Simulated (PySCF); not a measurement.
# C4H4CoN4 (+2): ligand-field states, part 2 of 2

PySCF 2.14.0. Atoms count from 0. The steps go on from the part before.

## 5. Ligand-field states: state-averaged CASSCF (bond length × 1.04)

Job settings and geometry (Å):

```
{"job": {"kind": "lf", "basis": {"metal": "x2c-TZVPall", "ligand": "x2c-SVPall"}, "nevpt": true, "reuse": true}, "charge": 2, "metal": "Co", "open_shell": "d7"}
Co     0.000000     0.000000     0.000000
N      1.227908     1.227908     1.227909
C      1.891861     1.891861     1.891862
H      2.515399     2.515399     2.515400
N     -1.227908    -1.227908     1.227909
C     -1.891861    -1.891861     1.891862
H     -2.515399    -2.515399     2.515400
N     -1.227908     1.227908    -1.227909
C     -1.891861     1.891861    -1.891862
H     -2.515399     2.515399    -2.515400
N      1.227908    -1.227908    -1.227909
C      1.891861    -1.891861    -1.891862
H      2.515399    -2.515399    -2.515400
```

Method: state-averaged CASSCF of the metal d shell, SC-NEVPT2 on the averaged canonical orbitals, state-interaction spin-orbit coupling.

Log:

```text
basis functions 180, electrons 81, active (7e, 5o)
start from the orbitals of the previous structure
stage 1: DIIS on the effective Fock matrix, level shift 0.30
cycle   1  E = -1760.5115706238  dE = -1.761e+03  max|g| = 6.818e+00
cycle   2  E = -1762.6481438424  dE = -2.137e+00  max|g| = 5.691e-01
cycle   3  E = -1762.7427938610  dE = -9.465e-02  max|g| = 1.155e-01
cycle   4  E = -1762.7494724985  dE = -6.679e-03  max|g| = 5.307e-02
cycle   5  E = -1762.7537419473  dE = -4.269e-03  max|g| = 3.508e-02
cycle   6  E = -1762.7561909319  dE = -2.449e-03  max|g| = 7.082e-03
cycle   7  E = -1762.7563272028  dE = -1.363e-04  max|g| = 7.042e-03
cycle   8  E = -1762.7564578550  dE = -1.307e-04  max|g| = 3.721e-03
cycle   9  E = -1762.7564214064  dE =  3.645e-05  max|g| = 5.356e-03
cycle  10  E = -1762.7563977747  dE =  2.363e-05  max|g| = 5.871e-03
cycle  11  E = -1762.7563559303  dE =  4.184e-05  max|g| = 6.657e-03
cycle  12  E = -1762.7562300758  dE =  1.259e-04  max|g| = 8.662e-03
cycle  13  E = -1762.7559391879  dE =  2.909e-04  max|g| = 1.233e-02
cycle  14  E = -1762.7550937236  dE =  8.455e-04  max|g| = 2.105e-02
cycle  15  E = -1762.7526350877  dE =  2.459e-03  max|g| = 3.707e-02
stage 2: quasi-Newton rotations from the point of smallest gradient
cycle  17  E = -1762.7564987420  dE = -4.089e-05  max|g| = 1.953e-03
cycle  18  E = -1762.7565006205  dE = -1.879e-06  max|g| = 1.770e-03
cycle  19  E = -1762.7565017002  dE = -1.080e-06  max|g| = 7.744e-05
cycle  20  E = -1762.7565017139  dE = -1.369e-08  max|g| = 1.850e-05
cycle  21  E = -1762.7565017155  dE = -1.572e-09  max|g| = 6.423e-06
converged average energy = -1762.7565017155

 mult deg   label        CASSCF/cm-1   NEVPT2/cm-1
   4   1   4A2                 0.0           0.0
   4   3   4T2              2965.7        3705.3
   4   3   4T1              5206.4        6464.0
   2   2   2E              20278.6       19035.2
   2   3   2T1             20526.4       19400.8
   4   3   4T1             21667.1       19619.7
   2   1   2A1             21038.5       20409.1
   2   3   2T2             22048.0       21509.9
   2   3   2T1             26296.7       24296.5
   2   3   2T2             26709.5       25143.9
   2   2   2E              27982.6       26571.4
   2   3   2T1             28641.1       26907.6
   2   3   2T1             29132.4       28228.5
   2   3   2T2             30629.3       28944.4
   2   2   2E              31977.1       31116.6
   2   1   2A2             45079.3       40510.1
   2   3   2T2             45705.5       41221.8
   2   3   2T1             46316.5       42109.0
   2   2   2E              69840.4       61805.2
   2   3   2T2             70444.3       62738.7

spin-orbit levels / cm-1
      0.00  x4  4A2 0.97
   3523.05  x4  4T2 0.95 4T1 0.05
   3661.45  x2  4T2 0.98
   3923.87  x4  4T2 0.94
   4016.79  x2  4T2 0.99
   5964.98  x2  4T1 0.98
   6418.56  x4  4T1 0.96 4T2 0.04
   6988.31  x2  4T1 0.99
   7095.39  x4  4T1 0.96 4T2 0.04
  18931.01  x4  2E 0.74 2T1 0.24
  19188.15  x2  2T1 0.87 2A1 0.12
  19476.84  x4  4T1 0.98
  19478.99  x2  4T1 1.00
  19633.39  x4  4T1 0.53 2T1 0.31 2E 0.14
  19914.74  x4  4T1 0.45 2T1 0.42 2E 0.11
  20117.75  x2  4T1 0.97
  20726.43  x2  2A1 0.85 2T1 0.13
  21402.90  x4  2T2 0.98
  21990.98  x2  2T2 1.00
  24198.56  x4  2T1 0.93 2T2 0.04
```

Wall time 12 s (1 thread of Arm Neoverse V2, shared host); peak memory 0.45 GiB.

Key values:

```tsv
quantity	value
spin-orbit constant ζ	515 cm⁻¹
```

Powder susceptibility:

```tsv
T (K)	χT (cm³ K/mol)	μ(eff)
2	2.544	4.51
20	2.553	4.52
100	2.594	4.55
300	2.697	4.64
```

## 6. Ligand-field states: state-averaged CASSCF (bond length × 1.08)

Job settings and geometry (Å):

```
{"job": {"kind": "lf", "basis": {"metal": "x2c-TZVPall", "ligand": "x2c-SVPall"}, "nevpt": true, "reuse": true}, "charge": 2, "metal": "Co", "open_shell": "d7"}
Co     0.000000     0.000000     0.000000
N      1.275136     1.275136     1.275136
C      1.939088     1.939088     1.939089
H      2.562627     2.562627     2.562628
N     -1.275136    -1.275136     1.275136
C     -1.939088    -1.939088     1.939089
H     -2.562627    -2.562627     2.562628
N     -1.275136     1.275136    -1.275136
C     -1.939088     1.939088    -1.939089
H     -2.562627     2.562627    -2.562628
N      1.275136    -1.275136    -1.275136
C      1.939088    -1.939088    -1.939089
H      2.562627    -2.562627    -2.562628
```

Method: state-averaged CASSCF of the metal d shell, SC-NEVPT2 on the averaged canonical orbitals, state-interaction spin-orbit coupling.

Log:

```text
basis functions 180, electrons 81, active (7e, 5o)
start from the orbitals of the previous structure
stage 1: DIIS on the effective Fock matrix, level shift 0.30
cycle   1  E = -1762.4074060378  dE = -1.762e+03  max|g| = 2.241e+00
cycle   2  E = -1762.7344450257  dE = -3.270e-01  max|g| = 2.010e-01
cycle   3  E = -1762.7490820152  dE = -1.464e-02  max|g| = 3.304e-02
cycle   4  E = -1762.7368129766  dE =  1.227e-02  max|g| = 7.718e-02
cycle   5  E = -1762.7342982982  dE =  2.515e-03  max|g| = 8.371e-02
cycle   6  E = -1762.7394716080  dE = -5.173e-03  max|g| = 7.023e-02
cycle   7  E = -1762.7389334915  dE =  5.381e-04  max|g| = 7.585e-02
cycle   8  E = -1762.7134811564  dE =  2.545e-02  max|g| = 1.131e-01
cycle   9  E = -1762.6103765962  dE =  1.031e-01  max|g| = 2.277e-01
cycle  10  E = -1762.2462902189  dE =  3.641e-01  max|g| = 4.625e-01
cycle  11  E = -1761.2628431535  dE =  9.834e-01  max|g| = 9.584e-01
cycle  12  E = -1760.2966771426  dE =  9.662e-01  max|g| = 1.449e+00
cycle  13  E = -1759.4797105524  dE =  8.170e-01  max|g| = 1.798e+00
cycle  14  E = -1759.1614569981  dE =  3.183e-01  max|g| = 1.924e+00
cycle  15  E = -1759.0762492878  dE =  8.521e-02  max|g| = 1.933e+00
stage 2: quasi-Newton rotations from the point of smallest gradient
cycle  17  E = -1762.7519784700  dE = -2.896e-03  max|g| = 6.712e-03
cycle  18  E = -1762.7520704861  dE = -9.202e-05  max|g| = 1.870e-03
cycle  19  E = -1762.7520747764  dE = -4.290e-06  max|g| = 1.150e-03
cycle  20  E = -1762.7520771165  dE = -2.340e-06  max|g| = 1.071e-04
cycle  21  E = -1762.7520771583  dE = -4.177e-08  max|g| = 6.394e-05
cycle  22  E = -1762.7520771627  dE = -4.392e-09  max|g| = 2.736e-05
cycle  23  E = -1762.7520771632  dE = -4.691e-10  max|g| = 9.987e-06
converged average energy = -1762.7520771632

 mult deg   label        CASSCF/cm-1   NEVPT2/cm-1
   4   1   4A2                 0.0           0.0
   4   3   4T2              2392.8        3009.0
   4   3   4T1              4220.2        5278.5
   4   3   4T1             21112.8       18958.4
   2   2   2E              20157.4       18962.0
   2   3   2T1             20359.2       19287.2
   2   1   2A1             20649.2       19899.5
   2   3   2T2             21474.1       20836.8
   2   3   2T1             26013.5       23867.5
   2   3   2T2             26489.7       24956.4
   2   2   2E              27558.1       26171.5
   2   3   2T1             27969.4       26198.8
   2   3   2T1             28327.0       27079.2
   2   3   2T2             29874.3       27901.4
   2   2   2E              30837.6       29498.8
   2   1   2A2             44903.4       40300.7
   2   3   2T2             45389.7       40871.2
   2   3   2T1             45840.1       41518.2
   2   2   2E              69699.6       61687.2
   2   3   2T2             70143.4       62394.7

spin-orbit levels / cm-1
      0.00  x4  4A2 0.96 4T2 0.04
   2823.64  x4  4T2 0.93 4T1 0.07
   2979.79  x2  4T2 0.97
   3261.32  x4  4T2 0.91 4T1 0.04 4A2 0.04
   3342.86  x2  4T2 0.99
   4813.25  x2  4T1 0.97
   5280.98  x4  4T1 0.95 4T2 0.05
   5839.22  x2  4T1 0.99
   5965.32  x4  4T1 0.94 4T2 0.06
  18808.51  x4  4T1 0.63 2E 0.27 2T1 0.09
  18841.65  x2  4T1 1.00
  18888.97  x4  2E 0.41 4T1 0.39 2T1 0.19
  19067.37  x2  2T1 0.78 2A1 0.19
  19111.26  x4  4T1 0.92 2E 0.05
  19491.08  x2  4T1 0.97
  19716.19  x4  2T1 0.70 2E 0.25 4T1 0.03
  20290.36  x2  2A1 0.78 2T1 0.21
  20755.33  x4  2T2 0.97
  21357.94  x2  2T2 1.00
  23794.88  x4  2T1 0.94
```

Run time: 12 s. Hardware: 1 thread of Arm Neoverse V2, shared host; peak memory 0.45 GiB.

In short:

```tsv
quantity	value
spin-orbit constant ζ	518 cm⁻¹
```

Powder susceptibility:

```tsv
T (K)	χT (cm³ K/mol)	μ(eff)
2	2.694	4.64
20	2.705	4.65
100	2.756	4.70
300	2.883	4.80
```

## 7. Ligand field across the series

From the NEVPT2 states (cm⁻¹; the spread is that of the fitted one-electron ligand-field levels):

```tsv
step	setting	ground state	next state	orbital spread	Racah B	ζ	μ(eff), 300 K
2	as given	4A2	4T2 at 4563	3935	998	512	4.51
3	bond length × 0.92	4A2	4T2 at 6936	5912	959	501	4.29
4	bond length × 0.96	4A2	4T2 at 5623	4826	980	507	4.39
5	bond length × 1.04	4A2	4T2 at 3705	3203	1013	515	4.64
6	bond length × 1.08	4A2	4T2 at 3009	2605	1025	518	4.80
```

## 8. What came out

What follows sums up all 2 parts.

```
                                                         quantity       value
            spin-orbit constant ζ (step 2, state-averaged CASSCF)    512 cm⁻¹
ground multiplicity, μ(eff) at 300 K (step 2, 4 donors at 2.05 Å)  4, 4.51 μB
ground multiplicity, μ(eff) at 300 K (step 3, 4 donors at 1.88 Å)  4, 4.29 μB
ground multiplicity, μ(eff) at 300 K (step 4, 4 donors at 1.96 Å)  4, 4.39 μB
ground multiplicity, μ(eff) at 300 K (step 5, 4 donors at 2.13 Å)  4, 4.64 μB
ground multiplicity, μ(eff) at 300 K (step 6, 4 donors at 2.21 Å)  4, 4.80 μB
```

In step 2, χT goes from 2.42 at 2 K to 2.54 cm³ K/mol at 300 K: nearly flat, so one level governs the whole range. The spread of the ligand-field levels runs from 2605 cm⁻¹ (bond length × 1.08) to 5912 cm⁻¹ (bond length × 0.92); μ(eff) at 300 K: 4.29 to 4.80 μB.
